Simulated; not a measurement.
# ScAl2As3: from a guess to a relaxed structure, part 4 of 4

Where does this trial cell of ScAl2As3 go when cell and atoms are let free?

DFT PBE, scalar-relativistic, plane waves, PAW.

## 7. A further run, with the input changed

Input file input.yaml:

```yaml
crystal:
  lattice:
    - [4.9008133925, 0.0, 0.0]
    - [-2.4504066962, 4.2442288971, 0.0]
    - [0.0, 0.0, 5.5642191005]
  atoms:
    - { symbol: Sc, position: [0.0, 0.0, 0.0] }
    - { symbol: Al, position: [0.3333333333, 0.6666666667, 0.2592504319] }
    - { symbol: Al, position: [0.3333333333, 0.6666666667, 0.7407495681] }
    - { symbol: As, position: [0.0, 0.0, 0.5] }
    - { symbol: As, position: [0.6666666667, 0.3333333333, 0.0] }
    - { symbol: As, position: [0.6666666667, 0.3333333333, 0.5] }
basis:
  ecutwfc: 420
kpoints:
  mp_grid: { grid: [12, 12, 8] }
hamiltonian:
  xc: pbe
scf:
  occupations: { method: fermi_dirac, width: 0.3 }
  n_extra_bands: 0
  max_iter: 60
output:
  forces: true
  eigenvalues: true
  stress: true
```

On the command line:

```console
$ dft run input.yaml --threads 1 --pin off --max-ram 2560MiB --backend cpu --events-out ev --progress --plain --runs-dir out
```

Log:

```text
Error: inconsistent input (scf.n_extra_bands, scf.occupations.method): n_bands = 31 leaves no empty band above the 31 bands per channel that the deck's 62 electrons occupy, and the occupations search for the Fermi level (a smearing at a finite width, or tetrahedra): a level found among occupied bands alone can fill a metal as an insulator; raise scf.n_extra_bands until at least 32 bands are solved (omitted, it auto-derives to 41) (see scf.n_extra_bands in the input reference)
```

It took 0.07 s on 1 thread of Arm Neoverse V2, shared host; peak memory 0.075 GiB.

## 8. Diagnosis

The run ended at the input check. It says: «inconsistent input (scf.n_extra_bands, scf.occupations.method): n_bands = 31 leaves no empty band above the 31 bands per channel that the deck's 62 electrons occupy ...»

The suspect setting: scf.occupations.method is fermi_dirac; scf.occupations.width is 0.3; scf.n_extra_bands is 0. The band count leaves no room above the highest filled state.

What to do: delete scf.n_extra_bands (the default then holds) and set scf.occupations.method to gaussian and scf.occupations.width to 0.1.

## 9. Results

This closing draws on all 4 parts. Changes of volume or cell count from the first structure of part 1.

| quantity | value |
| --- | --- |
| symmetry at the end (tolerance 0.05 Å) | space group P-6m2 (No. 187) |
| conventional cell | a = 4.901 Å, b = 4.901 Å, c = 5.564 Å, α = 90.00°, β = 90.00°, γ = 120.00° |
| volume | 19.29 Å³/atom |
| energy over the elements | -0.08 eV/atom |
| gap on the mesh | none (metal) |

What this shows: The space group P-6m2 (No. 187) is kept, and the volume per atom shrinks by 9.8 % from the first guess. A negative formation energy is needed for stability but isn't enough; other structures and compounds were not set against it here. No finished test with a distortion of lower symmetry is shown, so the end may be a saddle point. Other magnetic orders were not searched.
